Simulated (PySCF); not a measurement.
# Cs: basis, grid and Hamiltonian

Which parts of the numerical set-up matter for Cs? Each run edits the base script.

The runs use PySCF 2.14.0; each script names its method and basis.

6 further runs of the same task are left out: 3 for a known fault of the program, 3 that didn't finish.

### Step 1. The atom

Cs: 1 atom, charge 0, spin multiplicity 2.

### Step 2. Base script

The input, input.py:

```python
from pyscf import gto, scf, mcscf

mol = gto.M(
    atom='Cs 0 0 0',
    basis='x2c-tzvpall',
    charge=0,
    spin=1,
    verbose=4,
)
mf = scf.ROHF(mol)
mf = mf.sfx2c1e()
mf.kernel()
mc = mcscf.CASCI(mf, 5, 3)
mc.kernel()
mc.analyze()
mf.dip_moment()
print('orbital energies (hartree):', mf.mo_energy[..., max(0, mol.nelec[1]-3):mol.nelec[0]+3].round(4))
```

On the command line:

```sh
OMP_NUM_THREADS=1 python input.py
```

Its log is not repeated here.

It gives: E(SCF) = -7783.327273 Eh, 7 cycles, E(CAS) − E(SCF) = -0.00005 Eh.

### Step 3. X2c-svpall

Variant 1 changes basis set: x2c-tzvpall → x2c-svpall.

input.py: that of step 2 with these lines changed.

```diff
@@ -4,3 +4,3 @@
     atom='Cs 0 0 0',
-    basis='x2c-tzvpall',
+    basis='x2c-svpall',
     charge=0,
```

On the command line:

```sh
OMP_NUM_THREADS=1 python input.py
```

What it wrote:

```text
PySCF version 2.14.0

[INPUT] verbose = 4
[INPUT] num. atoms = 1
[INPUT] num. electrons = 55
[INPUT] charge = 0
[INPUT] spin (= nelec alpha-beta = 2S) = 1
[INPUT] symmetry False subgroup None
[INPUT] Mole.unit = angstrom
[INPUT] Symbol           X                Y                Z      unit          X                Y                Z       unit  Magmom
[INPUT]  1 Cs     0.000000000000   0.000000000000   0.000000000000 AA    0.000000000000   0.000000000000   0.000000000000 Bohr   0.0

nuclear repulsion = 0
number of shells = 4
number of NR pGTOs = 155
number of NR cGTOs = 54
basis = x2c-svpall
ecp = {}

******** <class 'pyscf.x2c.sfx2c1e.sfX2C1eROHF'> ********
method = sfX2C1eROHF
initial guess = minao
damping factor = 0
level_shift factor = 0
DIIS = <class 'pyscf.scf.diis.CDIIS'>
diis_start_cycle = 1
diis_space = 8
diis_damp = 0
SCF conv_tol = 1e-09
SCF conv_tol_grad = None
SCF max_cycles = 50
direct_scf = True
direct_scf_tol = 1e-13
num. doubly occ = 27  num. singly occ = 1

******** <class 'pyscf.x2c.sfx2c1e.SpinFreeX2CHelper'> ********
approx = 1e
xuncontract = 1
Set gradient conv threshold to 3.16228e-05
init E= -7782.90986818138
  HOMO = -0.0556587029185405  LUMO = 0.0266335728554914  gap/eV = 2.23929
cycle= 1 E= -7783.01324845668  delta_E= -0.103  |g|= 0.0104  |ddm|= 0.907
  HOMO = -0.0586722748385826  LUMO = 0.0237531591558429  gap/eV = 2.24291
cycle= 2 E= -7783.01384719119  delta_E= -0.000599  |g|= 0.00413  |ddm|= 0.256
  HOMO = -0.0562956272809401  LUMO = 0.0253952271371425  gap/eV = 2.22292
cycle= 3 E= -7783.01390872798  delta_E= -6.15e-05  |g|= 0.00131  |ddm|= 0.0723
  HOMO = -0.0548493980646123  LUMO = 0.0263725878872187  gap/eV = 2.21016
cycle= 4 E= -7783.01391983809  delta_E= -1.11e-05  |g|= 0.000162  |ddm|= 0.044
  HOMO = -0.0547572211162497  LUMO = 0.0264106925589691  gap/eV = 2.20869
cycle= 5 E= -7783.01391987335  delta_E= -3.53e-08  |g|= 7.37e-06  |ddm|= 0.00155
  HOMO = -0.054765097732671  LUMO = 0.0264111853262295  gap/eV = 2.20892
cycle= 6 E= -7783.01391987351  delta_E= -1.55e-10  |g|= 4.85e-07  |ddm|= 0.000183
  HOMO = -0.0547643791749848  LUMO = 0.0264112609817514  gap/eV = 2.20890
Extra cycle  E= -7783.0139198735  delta_E= 1.82e-12  |g|= 1.36e-07  |ddm|= 7.34e-06
converged SCF energy = -7783.0139198735

******** <class 'pyscf.mcscf.casci.CASCI'> ********
CAS (2e+1e, 5o), ncore = 26, nvir = 23
natorb = False
canonicalization = True
sorting_mo_energy = False
******** <class 'pyscf.fci.direct_spin1.FCISolver'> ********
max. cycles = 200
conv_tol = 1e-08
davidson only = False
linear dependence = 1e-12
level shift = 0.001
max iter space = 12
nroots = 1
pspace_size = 400
spin = None
Density matrix diagonal elements [1.99988393e+00 1.00000000e+00 8.25549146e-06 3.82822121e-06
 1.03981504e-04]
CASCI converged
CASCI E = -7783.01399001927  E(CI) = -2.33302640435613  S^2 = 0.7500000
Natural occ [1.99988415e+00 1.00000000e+00 1.15586054e-04 1.31463614e-07
 1.31463613e-07]
Natural orbital (expansion on meta-Lowdin AOs) in CAS space
               #1        #2        #3        #4        #5
0 Cs 1s          0.00000  -0.00001  -0.00000  -0.00000   0.00000
0 Cs 2s          0.00000  -0.00012  -0.00000  -0.00000   0.00000
0 Cs 3s          0.00000  -0.00039  -0.00000  -0.00000   0.00000
0 Cs 4s          0.00000  -0.00165  -0.00000  -0.00000   0.00000
0 Cs 5s          0.00000  -0.00477   0.00000   0.00000  -0.00000
0 Cs 6s         -0.00000   0.99954   0.00000   0.00000  -0.00000
0 Cs 7s          0.00000   0.03005   0.00000   0.00000  -0.00000
0 Cs 2px        -0.00000   0.00000   0.00000  -0.00000   0.00000
0 Cs 2py        -0.00000  -0.00000   0.00000  -0.00000  -0.00000
0 Cs 2pz         0.00001  -0.00000  -0.00000  -0.00000  -0.00000
0 Cs 3px         0.00001  -0.00000  -0.00000   0.00001  -0.00000
0 Cs 3py         0.00001   0.00000  -0.00000   0.00000   0.00001
0 Cs 3pz        -0.00005  -0.00000   0.00001   0.00000   0.00000
0 Cs 4px        -0.00006  -0.00000   0.00002  -0.00009   0.00004
0 Cs 4py        -0.00011   0.00000   0.00003  -0.00004  -0.00009
0 Cs 4pz         0.00037  -0.00000  -0.00010  -0.00003  -0.00002
0 Cs 5px        -0.15017  -0.00000   0.00037  -0.00188   0.00090
0 Cs 5py        -0.28482   0.00000   0.00069  -0.00079  -0.00186
0 Cs 5pz         0.94674   0.00000  -0.00230  -0.00053  -0.00042
0 Cs 6px        -0.00037  -0.00000  -0.15017   0.89165  -0.42710
0 Cs 6py        -0.00069   0.00000  -0.28482   0.37466   0.88233
0 Cs 6pz         0.00230  -0.00000   0.94674   0.25415   0.19770
0 Cs 3dxy        0.00000  -0.00000   0.00000   0.00000   0.00000
0 Cs 3dyz        0.00000   0.00000  -0.00000   0.00000   0.00000
0 Cs 3dz^2       0.00000   0.00000   0.00000   0.00000  -0.00000
0 Cs 3dxz       -0.00000  -0.00000  -0.00000   0.00000  -0.00000
0 Cs 3dx2-y2     0.00000   0.00000   0.00000  -0.00000   0.00000
0 Cs 4dxy        0.00000  -0.00000  -0.00000  -0.00000   0.00000
0 Cs 4dyz        0.00000   0.00000  -0.00000  -0.00000   0.00000
0 Cs 4dz^2       0.00000  -0.00000   0.00000   0.00000  -0.00000
0 Cs 4dxz       -0.00000  -0.00000   0.00000   0.00000  -0.00000
0 Cs 4dx2-y2     0.00000  -0.00000   0.00000   0.00000  -0.00000
0 Cs 5dxy       -0.00000   0.00000   0.00000   0.00000  -0.00000
0 Cs 5dyz        0.00000  -0.00000   0.00000   0.00000  -0.00000
0 Cs 5dz^2       0.00000   0.00000   0.00000   0.00000  -0.00000
0 Cs 5dxz       -0.00000   0.00000  -0.00000  -0.00000   0.00000
0 Cs 5dx2-y2     0.00000   0.00000   0.00000   0.00000  -0.00000
0 Cs 6dxy       -0.00000   0.00000  -0.00000  -0.00000   0.00000
0 Cs 6dyz       -0.00000  -0.00000  -0.00000  -0.00000   0.00000
0 Cs 6dz^2      -0.00000   0.00000  -0.00000  -0.00000   0.00000
0 Cs 6dxz        0.00000   0.00000  -0.00000  -0.00000   0.00000
0 Cs 6dx2-y2    -0.00000   0.00000  -0.00000  -0.00000   0.00000
0 Cs 7dxy        0.00000  -0.00000   0.00000   0.00000  -0.00000
0 Cs 7dyz        0.00000   0.00000   0.00000   0.00000  -0.00000
0 Cs 7dz^2      -0.00000  -0.00000   0.00000   0.00000  -0.00000
0 Cs 7dxz        0.00000  -0.00000   0.00000   0.00000  -0.00000
0 Cs 7dx2-y2     0.00000  -0.00000   0.00000   0.00000  -0.00000
0 Cs 4f-3        0.00000   0.00000   0.00000   0.00000  -0.00000
0 Cs 4f-2       -0.00000   0.00000  -0.00000  -0.00000   0.00000
0 Cs 4f-1       -0.00000   0.00000  -0.00000  -0.00000   0.00000
0 Cs 4f+0        0.00000   0.00000   0.00000   0.00000  -0.00000
0 Cs 4f+1        0.00000  -0.00000   0.00000   0.00000  -0.00000
0 Cs 4f+2        0.00000   0.00000  -0.00000   0.00000   0.00000
0 Cs 4f+3       -0.00000  -0.00000   0.00000   0.00000  -0.00000
<mo_coeff-mcscf|mo_coeff-hf>  1      1        1.00000000
<mo_coeff-mcscf|mo_coeff-hf>  2      2        1.00000000
<mo_coeff-mcscf|mo_coeff-hf>  3      5        0.96199362
<mo_coeff-mcscf|mo_coeff-hf>  4      3        0.99301833
<mo_coeff-mcscf|mo_coeff-hf>  5      4        0.96638179
<mo_coeff-mcscf|mo_coeff-hf>  6      6        1.00000000
<mo_coeff-mcscf|mo_coeff-hf>  7      7       -0.63638533
<mo_coeff-mcscf|mo_coeff-hf>  7      9        0.77125301
<mo_coeff-mcscf|mo_coeff-hf>  8      7        0.77136863
<mo_coeff-mcscf|mo_coeff-hf>  8      9        0.63633171
<mo_coeff-mcscf|mo_coeff-hf>  9      8        0.99987254
<mo_coeff-mcscf|mo_coeff-hf>  10     11       0.69296212
<mo_coeff-mcscf|mo_coeff-hf>  10     12       0.64141482
<mo_coeff-mcscf|mo_coeff-hf>  11     13       0.92409320
<mo_coeff-mcscf|mo_coeff-hf>  12     14       0.85277094
<mo_coeff-mcscf|mo_coeff-hf>  13     10       0.83749523
<mo_coeff-mcscf|mo_coeff-hf>  14     11      -0.58924387
<mo_coeff-mcscf|mo_coeff-hf>  14     12       0.68317110
<mo_coeff-mcscf|mo_coeff-hf>  15     15       1.00000000
<mo_coeff-mcscf|mo_coeff-hf>  16     16       0.73463204
<mo_coeff-mcscf|mo_coeff-hf>  16     17      -0.54661763
<mo_coeff-mcscf|mo_coeff-hf>  16     18       0.40190163
<mo_coeff-mcscf|mo_coeff-hf>  17     16       0.65625722
<mo_coeff-mcscf|mo_coeff-hf>  17     17       0.72281596
<mo_coeff-mcscf|mo_coeff-hf>  18     17       0.42278393
<mo_coeff-mcscf|mo_coeff-hf>  18     18       0.88972553
<mo_coeff-mcscf|mo_coeff-hf>  19     20       0.62762018
<mo_coeff-mcscf|mo_coeff-hf>  19     22       0.42356953
<mo_coeff-mcscf|mo_coeff-hf>  19     23      -0.57422703
<mo_coeff-mcscf|mo_coeff-hf>  20     19       0.78328870
<mo_coeff-mcscf|mo_coeff-hf>  20     21      -0.50329095
<mo_coeff-mcscf|mo_coeff-hf>  21     22       0.70289259
<mo_coeff-mcscf|mo_coeff-hf>  21     23       0.67627883
<mo_coeff-mcscf|mo_coeff-hf>  22     19       0.45643499
<mo_coeff-mcscf|mo_coeff-hf>  22     21       0.80251276
<mo_coeff-mcscf|mo_coeff-hf>  23     20       0.69793604
<mo_coeff-mcscf|mo_coeff-hf>  23     22      -0.43316345
<mo_coeff-mcscf|mo_coeff-hf>  23     23       0.41524020
<mo_coeff-mcscf|mo_coeff-hf>  24     24       1.00000000
<mo_coeff-mcscf|mo_coeff-hf>  25     25       0.99999988
<mo_coeff-mcscf|mo_coeff-hf>  26     26       0.99999988
<mo_coeff-mcscf|mo_coeff-hf>  27     27       1.00000000
<mo_coeff-mcscf|mo_coeff-hf>  28     28       1.00000000
<mo_coeff-mcscf|mo_coeff-hf>  29     29       1.00000000
<mo_coeff-mcscf|mo_coeff-hf>  30     30       1.00000000
<mo_coeff-mcscf|mo_coeff-hf>  31     31       1.00000000
<mo_coeff-mcscf|mo_coeff-hf>  32     32       0.83093842
<mo_coeff-mcscf|mo_coeff-hf>  33     33       0.72453195
<mo_coeff-mcscf|mo_coeff-hf>  33     34      -0.45582153
<mo_coeff-mcscf|mo_coeff-hf>  34     32       0.43627199
<mo_coeff-mcscf|mo_coeff-hf>  34     34       0.60138307
<mo_coeff-mcscf|mo_coeff-hf>  34     36       0.64198117
<mo_coeff-mcscf|mo_coeff-hf>  35     33       0.58559446
<mo_coeff-mcscf|mo_coeff-hf>  35     35      -0.50683555
<mo_coeff-mcscf|mo_coeff-hf>  35     36      -0.54529626
<mo_coeff-mcscf|mo_coeff-hf>  36     34       0.60988518
<mo_coeff-mcscf|mo_coeff-hf>  36     35       0.67194823
<mo_coeff-mcscf|mo_coeff-hf>  37     37       1.00000000
<mo_coeff-mcscf|mo_coeff-hf>  38     38       0.57231073
<mo_coeff-mcscf|mo_coeff-hf>  38     39       0.68518764
<mo_coeff-mcscf|mo_coeff-hf>  39     40       0.80797176
<mo_coeff-mcscf|mo_coeff-hf>  39     42      -0.41291173
<mo_coeff-mcscf|mo_coeff-hf>  40     38       0.59639878
<mo_coeff-mcscf|mo_coeff-hf>  40     41       0.72306567
<mo_coeff-mcscf|mo_coeff-hf>  41     40       0.51033365
<mo_coeff-mcscf|mo_coeff-hf>  41     41      -0.46847611
<mo_coeff-mcscf|mo_coeff-hf>  41     42       0.60289780
<mo_coeff-mcscf|mo_coeff-hf>  42     38      -0.42118333
<mo_coeff-mcscf|mo_coeff-hf>  42     39       0.64661457
<mo_coeff-mcscf|mo_coeff-hf>  42     42       0.58573007
<mo_coeff-mcscf|mo_coeff-hf>  43     43       0.82539095
<mo_coeff-mcscf|mo_coeff-hf>  43     47      -0.49081498
<mo_coeff-mcscf|mo_coeff-hf>  44     46       0.90194367
<mo_coeff-mcscf|mo_coeff-hf>  45     48       0.66250462
<mo_coeff-mcscf|mo_coeff-hf>  45     49      -0.61575582
<mo_coeff-mcscf|mo_coeff-hf>  46     44       0.61875933
<mo_coeff-mcscf|mo_coeff-hf>  46     47       0.63370646
<mo_coeff-mcscf|mo_coeff-hf>  47     45       0.75025219
<mo_coeff-mcscf|mo_coeff-hf>  47     49       0.45888044
<mo_coeff-mcscf|mo_coeff-hf>  48     43      -0.41818554
<mo_coeff-mcscf|mo_coeff-hf>  48     44       0.72110682
<mo_coeff-mcscf|mo_coeff-hf>  48     47      -0.48772928
<mo_coeff-mcscf|mo_coeff-hf>  49     48       0.65873829
<mo_coeff-mcscf|mo_coeff-hf>  49     49       0.63150931
<mo_coeff-mcscf|mo_coeff-hf>  50     50      -0.61847834
<mo_coeff-mcscf|mo_coeff-hf>  50     52       0.67324701
<mo_coeff-mcscf|mo_coeff-hf>  51     50       0.76842736
<mo_coeff-mcscf|mo_coeff-hf>  51     52       0.50241896
<mo_coeff-mcscf|mo_coeff-hf>  52     51       0.73175329
<mo_coeff-mcscf|mo_coeff-hf>  52     52      -0.43865818
<mo_coeff-mcscf|mo_coeff-hf>  52     53      -0.50292832
<mo_coeff-mcscf|mo_coeff-hf>  53     51       0.60643869
<mo_coeff-mcscf|mo_coeff-hf>  53     53       0.76813621
<mo_coeff-mcscf|mo_coeff-hf>  54     54       0.95867253
** Largest CI components **
  [alpha occ-orbitals] [beta occ-orbitals]            CI coefficient
  [0 1]                [0]                             0.999944427342
 ** Mulliken pop on meta-lowdin orthogonal AOs  **
 ** Mulliken pop  **
pop of  0 Cs 1s           2.00000
pop of  0 Cs 2s           2.00000
pop of  0 Cs 3s           2.00000
pop of  0 Cs 4s           2.00000
pop of  0 Cs 5s           1.99997
pop of  0 Cs 6s           0.99912
pop of  0 Cs 7s           0.00091
pop of  0 Cs 2px          2.00000
pop of  0 Cs 2py          2.00000
pop of  0 Cs 2pz          2.00000
pop of  0 Cs 3px          2.00000
pop of  0 Cs 3py          2.00000
pop of  0 Cs 3pz          2.00000
pop of  0 Cs 4px          2.00000
pop of  0 Cs 4py          2.00000
pop of  0 Cs 4pz          2.00000
pop of  0 Cs 5px          1.99999
pop of  0 Cs 5py          1.99998
pop of  0 Cs 5pz          1.99988
pop of  0 Cs 6px          0.00001
pop of  0 Cs 6py          0.00002
pop of  0 Cs 6pz          0.00012
pop of  0 Cs 3dxy         2.00000
pop of  0 Cs 3dyz         2.00000
pop of  0 Cs 3dz^2        2.00000
pop of  0 Cs 3dxz         2.00000
pop of  0 Cs 3dx2-y2      2.00000
pop of  0 Cs 4dxy         2.00000
pop of  0 Cs 4dyz         2.00000
pop of  0 Cs 4dz^2        2.00000
pop of  0 Cs 4dxz         2.00000
pop of  0 Cs 4dx2-y2      2.00000
pop of  0 Cs 5dxy         0.00000
pop of  0 Cs 5dyz         0.00000
pop of  0 Cs 5dz^2        0.00000
pop of  0 Cs 5dxz         0.00000
pop of  0 Cs 5dx2-y2      0.00000
pop of  0 Cs 6dxy         0.00000
pop of  0 Cs 6dyz         0.00000
pop of  0 Cs 6dz^2        0.00000
pop of  0 Cs 6dxz         0.00000
pop of  0 Cs 6dx2-y2      0.00000
pop of  0 Cs 7dxy         0.00000
pop of  0 Cs 7dyz         0.00000
pop of  0 Cs 7dz^2        0.00000
pop of  0 Cs 7dxz         0.00000
pop of  0 Cs 7dx2-y2      0.00000
pop of  0 Cs 4f-3         0.00000
pop of  0 Cs 4f-2         0.00000
pop of  0 Cs 4f-1         0.00000
pop of  0 Cs 4f+0         0.00000
pop of  0 Cs 4f+1         0.00000
pop of  0 Cs 4f+2         0.00000
pop of  0 Cs 4f+3         0.00000
 ** Mulliken atomic charges  **
charge of    0Cs =     -0.00000
Mulliken spin population analysis on meta-Lowdin AOs:
 ** Mulliken pop on meta-lowdin orthogonal AOs  **
 ** Mulliken pop  **
pop of  0 Cs 1s           0.00000
pop of  0 Cs 2s           0.00000
pop of  0 Cs 3s           0.00000
pop of  0 Cs 4s           0.00000
pop of  0 Cs 5s           0.00002
pop of  0 Cs 6s           0.99893
pop of  0 Cs 7s           0.00090
pop of  0 Cs 2px         -0.00000
pop of  0 Cs 2py         -0.00000
pop of  0 Cs 2pz         -0.00000
pop of  0 Cs 3px         -0.00000
pop of  0 Cs 3py         -0.00000
pop of  0 Cs 3pz         -0.00000
pop of  0 Cs 4px         -0.00000
pop of  0 Cs 4py         -0.00000
pop of  0 Cs 4pz         -0.00000
pop of  0 Cs 5px          0.00000
pop of  0 Cs 5py          0.00000
pop of  0 Cs 5pz          0.00003
pop of  0 Cs 6px          0.00000
pop of  0 Cs 6py          0.00001
pop of  0 Cs 6pz          0.00010
pop of  0 Cs 3dxy        -0.00000
pop of  0 Cs 3dyz         0.00000
pop of  0 Cs 3dz^2        0.00000
pop of  0 Cs 3dxz        -0.00000
pop of  0 Cs 3dx2-y2     -0.00000
pop of  0 Cs 4dxy         0.00000
pop of  0 Cs 4dyz         0.00000
pop of  0 Cs 4dz^2        0.00000
pop of  0 Cs 4dxz         0.00000
pop of  0 Cs 4dx2-y2     -0.00000
pop of  0 Cs 5dxy         0.00000
pop of  0 Cs 5dyz         0.00000
pop of  0 Cs 5dz^2       -0.00000
pop of  0 Cs 5dxz         0.00000
pop of  0 Cs 5dx2-y2     -0.00000
pop of  0 Cs 6dxy         0.00000
pop of  0 Cs 6dyz         0.00000
pop of  0 Cs 6dz^2       -0.00000
pop of  0 Cs 6dxz        -0.00000
pop of  0 Cs 6dx2-y2      0.00000
pop of  0 Cs 7dxy         0.00000
pop of  0 Cs 7dyz         0.00000
pop of  0 Cs 7dz^2       -0.00000
pop of  0 Cs 7dxz        -0.00000
pop of  0 Cs 7dx2-y2      0.00000
pop of  0 Cs 4f-3         0.00000
pop of  0 Cs 4f-2         0.00000
pop of  0 Cs 4f-1         0.00000
pop of  0 Cs 4f+0         0.00000
pop of  0 Cs 4f+1         0.00000
pop of  0 Cs 4f+2        -0.00000
pop of  0 Cs 4f+3        -0.00000
 ** Mulliken atomic charges  **
charge of    0Cs =     54.00000
spop of 0 Cs 1s         0.00000
spop of 0 Cs 2s         0.00000
spop of 0 Cs 3s         0.00000
spop of 0 Cs 4s         0.00000
spop of 0 Cs 5s         0.00002
spop of 0 Cs 6s         0.99893
spop of 0 Cs 7s         0.00090
spop of 0 Cs 2px       -0.00000
spop of 0 Cs 2py       -0.00000
spop of 0 Cs 2pz       -0.00000
spop of 0 Cs 3px       -0.00000
spop of 0 Cs 3py       -0.00000
spop of 0 Cs 3pz       -0.00000
spop of 0 Cs 4px       -0.00000
spop of 0 Cs 4py       -0.00000
spop of 0 Cs 4pz       -0.00000
spop of 0 Cs 5px        0.00000
spop of 0 Cs 5py        0.00000
spop of 0 Cs 5pz        0.00003
spop of 0 Cs 6px        0.00000
spop of 0 Cs 6py        0.00001
spop of 0 Cs 6pz        0.00010
spop of 0 Cs 3dxy      -0.00000
spop of 0 Cs 3dyz       0.00000
spop of 0 Cs 3dz^2      0.00000
spop of 0 Cs 3dxz      -0.00000
spop of 0 Cs 3dx2-y2   -0.00000
spop of 0 Cs 4dxy       0.00000
spop of 0 Cs 4dyz       0.00000
spop of 0 Cs 4dz^2      0.00000
spop of 0 Cs 4dxz       0.00000
spop of 0 Cs 4dx2-y2   -0.00000
spop of 0 Cs 5dxy       0.00000
spop of 0 Cs 5dyz       0.00000
spop of 0 Cs 5dz^2     -0.00000
spop of 0 Cs 5dxz       0.00000
spop of 0 Cs 5dx2-y2   -0.00000
spop of 0 Cs 6dxy       0.00000
spop of 0 Cs 6dyz       0.00000
spop of 0 Cs 6dz^2     -0.00000
spop of 0 Cs 6dxz      -0.00000
spop of 0 Cs 6dx2-y2    0.00000
spop of 0 Cs 7dxy       0.00000
spop of 0 Cs 7dyz       0.00000
spop of 0 Cs 7dz^2     -0.00000
spop of 0 Cs 7dxz      -0.00000
spop of 0 Cs 7dx2-y2    0.00000
spop of 0 Cs 4f-3       0.00000
spop of 0 Cs 4f-2       0.00000
spop of 0 Cs 4f-1       0.00000
spop of 0 Cs 4f+0       0.00000
spop of 0 Cs 4f+1       0.00000
spop of 0 Cs 4f+2      -0.00000
spop of 0 Cs 4f+3      -0.00000
Mulliken atomic spins:
spin of  0Cs =      1.00000
Dipole moment(X, Y, Z, Debye):  0.00000, -0.00000,  0.00000
orbital energies (hartree): [-0.6841 -0.6841 -0.6841 -0.0548  0.0264  0.0264  0.0264]
```

It took 2.5 s on 1 thread of Arm Neoverse V1, shared host.

Outcome: E(SCF) = -7783.013920 Eh (+8.5268 eV from the base), 6 cycles, E(CAS) − E(SCF) = -0.00007 Eh.

Natural occupations of the active orbitals: 2.00, 1.00, 0.00, 0.00, 0.00. All lie within 0.1 of a whole number.

[end of part 1 of 2]
